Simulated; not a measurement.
# Si2Ge2N: the cost of one run

Program: an electronic-structure code. Level of theory: DFT PBE+D3(BJ), scalar-relativistic, plane waves, PAW. These are calculated values, not measurements.

16 further runs of the same task are left out: 16 set aside as unsound or not needed. Runs told in other sessions of the task aren't counted.

### Step 1. The system as given

The structure is monoclinic, space group Cm (No. 8). The conventional cell has a = 13.582 Å, b = 7.841 Å, c = 18.588 Å, α = 90.00°, β = 90.00°, γ = 90.00°. Si (site symmetry 1) is surrounded by 1 N at 2.01 Å and 3 Ge at 2.34 Å. Si (site symmetry m) has 3 Ge at 2.34 Å in its first shell of neighbours. Around Ge (site symmetry m) lie 3 Si at 2.34 Å. Ge (site symmetry 1) has 1 N at 2.31 Å and 3 Si at 2.34 Å in its first shell of neighbours. N (site symmetry 1) is surrounded by 1 N at 1.00 Å.

Coordinates:

```cif
data_structure
_symmetry_space_group_name_H-M 'P 1'
_symmetry_Int_Tables_number 1
_cell_length_a 7.8413
_cell_length_b 7.8413
_cell_length_c 18.5880
_cell_angle_alpha 90.000
_cell_angle_beta 90.000
_cell_angle_gamma 120.000
_cell_volume 989.78
loop_
_atom_site_label
_atom_site_type_symbol
_atom_site_fract_x
_atom_site_fract_y
_atom_site_fract_z
_atom_site_occupancy
Si1 Si 0.16667 0.33333 0.24683 1
Si2 Si 0.16667 0.83333 0.24683 1
Si3 Si 0.66667 0.33333 0.24683 1
Si4 Si 0.66667 0.83333 0.24683 1
Ge1 Ge 0.33333 0.16667 0.21519 1
Ge2 Ge 0.33333 0.66667 0.21519 1
Ge3 Ge 0.83333 0.16667 0.21519 1
Ge4 Ge 0.83333 0.66667 0.21519 1
N1 N 0.43624 0.50000 0.28986 1
N2 N 0.56376 0.50000 0.28986 1
```

This is the geometry of the first run shown, built on a cell relaxed beforehand with the same method.

### Step 2. The scan

Atoms count from 1 in the order of the input.

N2 lies flat over one site of a rigid substrate while its bond length and height are varied.

The axes are (1) distance N9-N10: 8 values from 1.000 to 3.000 Å; (2) height of the N2 axis above the plane of Si1: 8 values from 0.80 to 3.60 Å.

Nothing else is relaxed. Points are written as (first, second).

### Step 3. Point (1.000 Å, 0.80 Å)

A dipole layer in the vacuum cancels the field that periodic copies would set up if the slab's two faces differ.

input.yaml

```yaml
crystal:
  lattice:
    - [7.8413034533, -1.0e-10, 0.0]
    - [-3.9206517266, 6.7907679894, 0.0]
    - [0.0, 0.0, 18.5880094219]
  atoms:
    - { symbol: Si, position: [0.1666666667, 0.3333333333, 0.246826291] }
    - { symbol: Si, position: [0.1666666667, 0.8333333333, 0.246826291] }
    - { symbol: Si, position: [0.6666666667, 0.3333333333, 0.246826291] }
    - { symbol: Si, position: [0.6666666667, 0.8333333333, 0.246826291] }
    - { symbol: Ge, position: [0.3333333333, 0.1666666667, 0.2151924883] }
    - { symbol: Ge, position: [0.3333333333, 0.6666666667, 0.2151924883] }
    - { symbol: Ge, position: [0.8333333333, 0.1666666667, 0.2151924883] }
    - { symbol: Ge, position: [0.8333333333, 0.6666666667, 0.2151924883] }
    - { symbol: "N", position: [0.4362350911, 0.5, 0.2898647886] }
    - { symbol: "N", position: [0.5637649089, 0.5, 0.2898647886] }
basis:
  ecutwfc: 420
kpoints:
  mp_grid: { grid: [6, 6, 1] }
hamiltonian:
  xc: pbe
  pseudopotentials: { kind: paw, paw: { folder: soft_1 } }
  dispersion: d3bj
scf:
  occupations: { method: gaussian, width: 0.1 }
output:
  forces: true
  eigenvalues: true
efield:
  axis: 3
  dipole_correction: true
  ramp_width: 0.04
```

The run is started by

```console
dft run input.yaml --threads 1 --pin off --max-ram 3072MiB --backend cpu --events-out ev --progress --plain --runs-dir out
```

Q: Estimate wall time and peak memory on 1 thread of Arm Neoverse V2, shared host.

About 52 s, with a peak of 1 GiB.
